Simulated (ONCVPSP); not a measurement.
# Francium: generating and testing an ONCV potential

Aim: build the potential from the settings below, then test how well it stands in for the atom: other configurations, scattering, ghost states and the plane-wave cutoff that it needs.

Program: ONCVPSP 4.0.1.1 (patched build). Reference atom: PBE, scalar-relativistic, spherical and spin-unpolarised. All values are calculated.

**1. The design**

Typed settings, in words:

* element: francium (Fr, Z = 87)
* type: optimised norm-conserving Vanderbilt (ONCV)
* frozen core: [Xe] 4f14 5d10
* valence charge: 9
* reference configuration: 6s2 6p6 7s1
* partial waves: 6s+7s: rc 3.00 bohr, ncon 5, nbas 10, qcut 4.3 1/bohr, 2 projectors; 6p: rc 2.35 bohr, ncon 3, nbas 7, qcut 3.8 1/bohr, 2 projectors, debl 1.2 Ha; d scattering state at 0.29 Ha: rc 2.35 bohr, ncon 4, nbas 7, qcut 3.5 1/bohr, local
* local potential: the d channel
* core correction: not asked for

The nodes and maxima of the atom's own shells, from an earlier all-electron run, set the scale for the radii.

All-electron outer shells of the reference configuration (PBE, scalar-relativistic, ld1.x):

```tsv
shell	level (eV)	outermost node (bohr)	outermost maximum (bohr)
6s	-28.45	0.88	1.58
6p	-12.21	1.01	1.93
7s	-2.17	2.12	4.58
7p	-0.61	2.81	7.00
6d	-0.22	1.29	4.81
```

**2. The generation run**

Input file Fr.dat:

```
# ATOM AND REFERENCE CONFIGURATION
# atsym  z   nc   nv     iexc    psfile
  Fr 87.00   13    3        4      upf
#
#   n    l    f
    1    0    2.00
    2    0    2.00
    2    1    6.00
    3    0    2.00
    3    1    6.00
    3    2   10.00
    4    0    2.00
    4    1    6.00
    4    2   10.00
    4    3   14.00
    5    0    2.00
    5    1    6.00
    5    2   10.00
    6    0    2.00
    6    1    6.00
    7    0    1.00
#
# PSEUDOPOTENTIAL AND OPTIMIZATION
# lmax
    2
#
#   l,   rc,      ep,       ncon, nbas, qcut
    0    3.00    0.00    5   10    4.30
    1    2.35    0.00    3    7    3.80
    2    2.35    0.29    4    7    3.50
#
# LOCAL POTENTIAL
# lloc, lpopt,  rc(5),   dvloc0
    2    5    2.35    0.00
#
# VANDERBILT-KLEINMAN-BYLANDER PROJECTORs
# l, nproj, debl
    0    2    0.80
    1    2    1.20
    2    0    2.30
#
# MODEL CORE CHARGE
# icmod, fcfact, rcfact
    0    0.00    0.00
#
# LOG DERIVATIVE ANALYSIS
# epsh1, epsh2, depsh
   -3.00    5.00    0.02
#
# OUTPUT GRID
# rlmax, drl
    6.00    0.01
#
# TEST CONFIGURATIONS
# ncnf
    4
# nvcnf
#   n    l    f
    3
    6    0    2.00
    6    1    6.00
    7    0    0.00
#
    3
    6    0    2.00
    6    1    6.00
    7    0    0.50
#
    4
    6    0    2.00
    6    1    6.00
    7    0    0.00
    7    1    1.00
#
    3
    6    0    2.00
    6    1    5.00
    7    0    1.00
#
```

Started as:

```console
oncvpsp.x < Fr.dat > Fr.out
```

What the program wrote to Fr.out (without the consistency checks and plot data):

```text
ONCVPSP  (Optimized Norm-Conservinng Vanderbilt PSeudopotential)
scalar-relativistic version 4.0.1.1, modified

#   n    l    f        energy (Ha)
    1    0    2.00    -3.7271287E+03
    2    0    2.00    -6.8182246E+02
    2    1    6.00    -5.7606115E+02
    3    0    2.00    -1.6818515E+02
    3    1    6.00    -1.3839293E+02
    3    2   10.00    -1.1038571E+02
    4    0    2.00    -4.0691539E+01
    4    1    6.00    -3.0945180E+01
    4    2   10.00    -2.0409460E+01
    4    3   14.00    -8.9731875E+00
    5    0    2.00    -8.1504675E+00
    5    1    6.00    -5.2751474E+00
    5    2   10.00    -2.1175010E+00
    6    0    2.00    -1.0457281E+00
    6    1    6.00    -4.4863360E-01
    7    0    1.00    -7.9727382E-02

Reference configufation results
  iterations    25
  all-electron total energy (Ha)   -2.42585996D+04

Begin loop to  construct optimized pseudo wave functions
and semi-local pseudopoentials for all angular momenta

Calculating optimized projector #   1

 for l=   0

    Fraction of norm inside rc  0.967847
    Optimizing pswf for qcut=   4.30 a_B^-1,  ecut=   9.23 Ha
    Residual kinetic energy error=  4.49D-06 Ha

    Energy error per electron        Cutoff
         Ha          eV             Ha
         0.01000     0.27211        4.46
         0.00100     0.02721        6.31
         0.00010     0.00272        7.60
         0.00001     0.00027        9.29

Calculating optimized projector #   2

 for l=   0

    Fraction of norm inside rc  0.066008
    Optimizing pswf for qcut=   4.30 a_B^-1,  ecut=   9.23 Ha
    Residual kinetic energy error=  2.26D-06 Ha

    Energy error per electron        Cutoff
         Ha          eV             Ha
         0.01000     0.27211        1.58
         0.00100     0.02721        5.33
         0.00010     0.00272        7.06
         0.00001     0.00027        8.64

   Wellstate for l =  1  n =  7
     eigenvalue =   0.7514
     asymptotic potential =   1.2514
     half-point radius =  3.7227

Calculating optimized projector #   1

 for l=   1

    Fraction of norm inside rc  0.599582
    Optimizing pswf for qcut=   3.80 a_B^-1,  ecut=   7.21 Ha
    Residual kinetic energy error=  3.73D-04 Ha

    Energy error per electron        Cutoff
         Ha          eV             Ha
         0.01000     0.27211        2.51
         0.00100     0.02721        6.17
         0.00010     0.00272       20.58
         0.00001     0.00027       42.72

Calculating optimized projector #   2

 for l=   1

    Fraction of norm inside rc  0.213245
    Optimizing pswf for qcut=   3.80 a_B^-1,  ecut=   7.21 Ha
    Residual kinetic energy error=  9.18D-04 Ha

    Energy error per electron        Cutoff
         Ha          eV             Ha
         0.01000     0.27211        4.84
         0.00100     0.02721        7.16
         0.00010     0.00272       14.90
         0.00001     0.00027       33.12

   Wellstate for l =  2  n =  7
     eigenvalue =   0.2900
     asymptotic potential =   0.7900
     half-point radius =  9.1624

Calculating optimized projector #   1

 for l=   2

    Fraction of norm inside rc  0.105401
    Optimizing pswf for qcut=   3.49 a_B^-1,  ecut=   6.10 Ha
    Residual kinetic energy error=  6.24D-05 Ha

    Energy error per electron        Cutoff
         Ha          eV             Ha
         0.01000     0.27211        1.98
         0.00100     0.02721        2.83
         0.00010     0.00272        4.41
         0.00001     0.00027       28.36

Construct Vanderbilt / Kleinmman-Bylander projectors

B matrix Hermiticity error, ll=   0
   1   2    5.2549E-05

  Orthonormal projector coefficients  3.0973E+00 -6.1058E-01

B matrix Hermiticity error, ll=   1
   1   2    1.2911E-04

  Orthonormal projector coefficients  1.3409E+00 -3.8837E-01

Pseudoatom total energy  -19.314191

Diagnostic tests using Vanderbilt-Kleinman-Bylander pseudopotentials
  1 or more projectors used as specified by nproj input data

   l    rcore       rmatch      e in        delta e   norm test  slope test

   0   3.0033526   3.0945408  -1.0457281   0.0000003   1.0001065   1.0001009
   0   3.0033526   3.0945408  -0.0797274   0.0000003   1.0000121   1.0000100

   1   2.3501150   2.4214695  -0.4486336   0.0000420   1.0000782   1.0002440
   1   2.3501150   2.4214695   0.7513664  -0.0000074   1.0002324   1.0002324

   2   2.3501150   2.4214695   0.2900000   0.0000027   1.0000011   1.0000011

 Testing for bound ghosts
   n   l    E NL Schr. Eq   E Basis Diag.   E Cutoff

   1   0       -1.045728       -1.045727     49.90
   2   0       -0.079727       -0.064540     49.90

   2   1       -0.448592       -0.448356     40.19

 Testing for highly-localized positive-energy ghosts
       l    <radius>/rc     E Basis Diag.   E Cutoff

Test configuration 0

   n   l     f        eae           eps        diff
   1   0  2.0000-3727.12866020
   2   0  2.0000 -681.82246251
   2   1  6.0000 -576.06114820
   3   0  2.0000 -168.18515106
   3   1  6.0000 -138.39292918
   3   2 10.0000 -110.38571366
   4   0  2.0000  -40.69153879
   4   1  6.0000  -30.94518012
   4   2 10.0000  -20.40946043
   4   3 14.0000   -8.97318746
   5   0  2.0000   -8.15046751
   5   1  6.0000   -5.27514736
   5   2 10.0000   -2.11750101
   6   0  2.0000   -1.04572810   -1.04572780    2.98D-07
   6   1  6.0000   -0.44863360   -0.44859159    4.20D-05
   7   0  1.0000   -0.07972738   -0.07972706    3.18D-07

    Total energies and differences
      AE_ref= -2.42585996D+04  AE_tst= -2.42585996D+04  dif=  0.00D+00
      PS_ref= -1.93141913D+01  PS_tst= -1.93141913D+01  dif=  0.00D+00
      PSP excitation error=  0.00D+00

Test configuration 1

   n   l     f        eae           eps        diff
   1   0  2.0000-3727.32409134
   2   0  2.0000 -682.01783622
   2   1  6.0000 -576.25650501
   3   0  2.0000 -168.38054762
   3   1  6.0000 -138.58832229
   3   2 10.0000 -110.58110836
   4   0  2.0000  -40.88690573
   4   1  6.0000  -31.14053488
   4   2 10.0000  -20.60480503
   4   3 14.0000   -9.16852902
   5   0  2.0000   -8.34564629
   5   1  6.0000   -5.47022407
   5   2 10.0000   -2.31235274
   6   0  2.0000   -1.23991364   -1.24001344   -9.98D-05
   6   1  6.0000   -0.63997185   -0.63986520    1.07D-04

    Total energies and differences
      AE_ref= -2.42585996D+04  AE_tst= -2.42584513D+04  dif=  1.48D-01
      PS_ref= -1.93141913D+01  PS_tst= -1.91659071D+01  dif=  1.48D-01
      PSP excitation error=  5.13D-06

Test configuration 2

   n   l     f        eae           eps        diff
   1   0  2.0000-3727.22023978
   2   0  2.0000 -681.91402233
   2   1  6.0000 -576.15270152
   3   0  2.0000 -168.27672063
   3   1  6.0000 -138.48449747
   3   2 10.0000 -110.47728251
   4   0  2.0000  -40.78309841
   4   1  6.0000  -31.03673531
   4   2 10.0000  -20.50101194
   4   3 14.0000   -9.06473795
   5   0  2.0000   -8.24195977
   5   1  6.0000   -5.36660207
   5   2 10.0000   -2.20887286
   6   0  2.0000   -1.13689705   -1.13693941   -4.24D-05
   6   1  6.0000   -0.53878084   -0.53871901    6.18D-05
   7   0  0.5000   -0.14720391   -0.14719186    1.21D-05

    Total energies and differences
      AE_ref= -2.42585996D+04  AE_tst= -2.42585432D+04  dif=  5.64D-02
      PS_ref= -1.93141913D+01  PS_tst= -1.92578246D+01  dif=  5.64D-02
      PSP excitation error= -1.93D-06

Test configuration 3

   n   l     f        eae           eps        diff
   1   0  2.0000-3727.18342859
   2   0  2.0000 -681.87724762
   2   1  6.0000 -576.11591103
   3   0  2.0000 -168.24000207
   3   1  6.0000 -138.44777689
   3   2 10.0000 -110.44056201
   4   0  2.0000  -40.74639883
   4   1  6.0000  -31.00003314
   4   2 10.0000  -20.46430839
   4   3 14.0000   -9.02803675
   5   0  2.0000   -8.20525668
   5   1  6.0000   -5.32986885
   5   2 10.0000   -2.17209042
   6   0  2.0000   -1.10025490   -1.10031862   -6.37D-05
   6   1  6.0000   -0.50129179   -0.50118815    1.04D-04
   7   1  1.0000   -0.04676825   -0.04676717    1.08D-06

    Total energies and differences
      AE_ref= -2.42585996D+04  AE_tst= -2.42585406D+04  dif=  5.90D-02
      PS_ref= -1.93141913D+01  PS_tst= -1.92551650D+01  dif=  5.90D-02
      PSP excitation error=  1.72D-05

Test configuration 4

   n   l     f        eae           eps        diff
   1   0  2.0000-3727.49041775
   2   0  2.0000 -682.18252197
   2   1  6.0000 -576.42135094
   3   0  2.0000 -168.54429080
   3   1  6.0000 -138.75207274
   3   2 10.0000 -110.74485812
   4   0  2.0000  -41.04993764
   4   1  6.0000  -31.30348737
   4   2 10.0000  -20.76766725
   4   3 14.0000   -9.33129964
   5   0  2.0000   -8.50651847
   5   1  6.0000   -5.63060995
   5   2 10.0000   -2.47087189
   6   0  2.0000   -1.37704503   -1.37856468   -1.52D-03
   6   1  5.0000   -0.75579849   -0.75652315   -7.25D-04
   7   0  1.0000   -0.27425535   -0.27423703    1.83D-05

    Total energies and differences
      AE_ref= -2.42585996D+04  AE_tst= -2.42580015D+04  dif=  5.98D-01
      PS_ref= -1.93141913D+01  PS_tst= -1.87153505D+01  dif=  5.99D-01
      PSP excitation error= -6.87D-04
```

It took 3.4 s on 1 thread of Intel Xeon 6975P-C, shared host.

All-electron and pseudo partial waves u(r) = r·R(r), from the program's wave files:

```csv
r (bohr),6s AE,6s PS
0.150,-0.1456,0.0765
0.300,0.3037,0.1576
0.450,-0.2119,0.2462
0.600,-0.4850,0.3426
0.750,-0.3131,0.4444
0.900,0.0503,0.5462
1.050,0.4056,0.6412
1.200,0.6682,0.7215
1.350,0.8251,0.7803
1.500,0.8928,0.8127
1.650,0.8951,0.8170
1.800,0.8543,0.7950
1.950,0.7879,0.7505
2.100,0.7086,0.6891
2.250,0.6254,0.6173
2.400,0.5440,0.5415
2.550,0.4677,0.4672
2.700,0.3985,0.3984
2.850,0.3369,0.3369
3.000,0.2832,0.2831
3.150,0.2368,0.2367
3.300,0.1972,0.1972
3.450,0.1636,0.1636
3.600,0.1354,0.1354
3.750,0.1118,0.1117
3.900,0.0921,0.0920
```

**3. The configuration tests of the same run**

Excitation and ionisation energies from 6s2 6p6 7s1, with the error of the potential.

| valence configuration | charge | ΔE all-electron (eV) | error AE − PS (meV) |
| --- | --- | --- | --- |
| 6s2 6p6 7s0 | +1 | 4.035 | +0.1 |
| 6s2 6p6 7s0.5 | +0.5 | 1.534 | -0.1 |
| 6s2 6p6 7s0 7p1 | 0 | 1.607 | +0.5 |
| 6s2 6p5 7s1 | +1 | 16.277 | -19 |

**4. Does it scatter like the atom?**

Taken from the files of the generation run. The phase is arctan(r·R′/R) of the radial function R, unwrapped, with energies in Ha. A pole is an energy at which the radial function vanishes at the test radius. The pseudo phase is shifted by a multiple of π to meet the all-electron one at the reference energy. Levels narrower than the energy grid can be missing from the poles. The last column is the largest difference on the grid between −0.5 and +0.5 Ha.

```tsv
channel	radius (bohr)	reference (Ha)	poles AE	poles PS	window around the reference with phases within 0.05 rad (Ha)	largest difference near zero (rad)
s	3.04	-0.08	-0.95, 1.89	-0.95, 1.86, 4.90	below 2.9	0.001
p	2.38	-0.45	0.55	0.55	below 2.4	0.000
d	2.38	0.29	-2.09, 2.16	1.90	-1.7 to 2.2	0.025
```

Phases (rad) along the scan:

```csv
E (Ha),d AE,d PS,p AE,p PS
-2.98,1.337,-1.787,1.319,1.319
-2.54,1.288,-1.810,1.279,1.278
-2.10,-1.516,-1.841,1.215,1.214
-1.66,-1.838,-1.886,1.091,1.090
-1.22,-1.925,-1.956,0.760,0.759
-0.78,-2.060,-2.087,-0.389,-0.389
-0.34,-2.371,-2.395,-1.216,-1.216
0.10,-3.272,-3.277,-1.455,-1.455
0.54,-4.154,-4.159,-1.570,-1.570
0.98,-4.458,-4.472,-1.653,-1.653
1.42,-4.591,-4.614,-1.739,-1.739
1.86,-4.671,-4.705,-1.866,-1.869
2.30,-4.731,-4.786,-2.164,-2.190
2.74,-4.787,-4.890,-3.246,-3.406
3.18,-4.853,-5.118,-4.188,-4.265
3.62,-4.954,-6.245,-4.440,-4.487
4.06,-5.189,-7.416,-4.545,-4.586
4.50,-6.164,-7.642,-4.605,-4.648
4.94,-7.315,-7.732,-4.645,-4.697
```

**5. Convergence and ghost test**

Read off the output, the cutoffs (Ha) at which the residual kinetic energy of the hardest occupied pseudo-wave falls to 1 and 0.1 mHa per electron: 6.3 Ha and 21 Ha.

The program's own ghost test: no bound ghost flagged; no localised positive-energy state flagged.

Cutoff (Ha) at which the first wave of each channel reaches a given error (Ha per electron):

```csv
error,s,p,d
1.0e-02,4.5,2.5,2.0
3.2e-03,5.4,4.7,2.4
1.0e-03,6.3,6.2,2.8
3.2e-04,6.9,7.7,3.5
1.0e-04,7.6,20.6,4.4
3.2e-05,8.4,30.3,16.3
1.0e-05,9.3,42.7,28.4
```

**6. Summary of results**

| quantity | value |
| --- | --- |
| cutoffs for 1 and 0.1 mHa per electron, occupied waves | 6.3 Ha and 21 Ha |
| bound ghosts | none found |
| GHOST(+) flags | none at low energy |
| largest test error (AE − PS) | -19 meV, for 6s2 6p5 7s1 |
| largest phase difference near zero energy, channels read | 0.025 rad |

What this shows: The worst unpolarised test, 6s2 6p5 7s1, is off by 19 meV on 16.3 eV; by total energies transferability rates as good. The potential is soft on the atom at that tolerance: the looser tolerance needs 6.3 Ha. The tighter tolerance needs 21 Ha, and converged work needs a cutoff nearer that. The program's ghost test flags no bound state. Near zero energy the phases of the channels with partial waves agree within 0.025 rad. These are tests on the free atom; a crystal test is still owed.
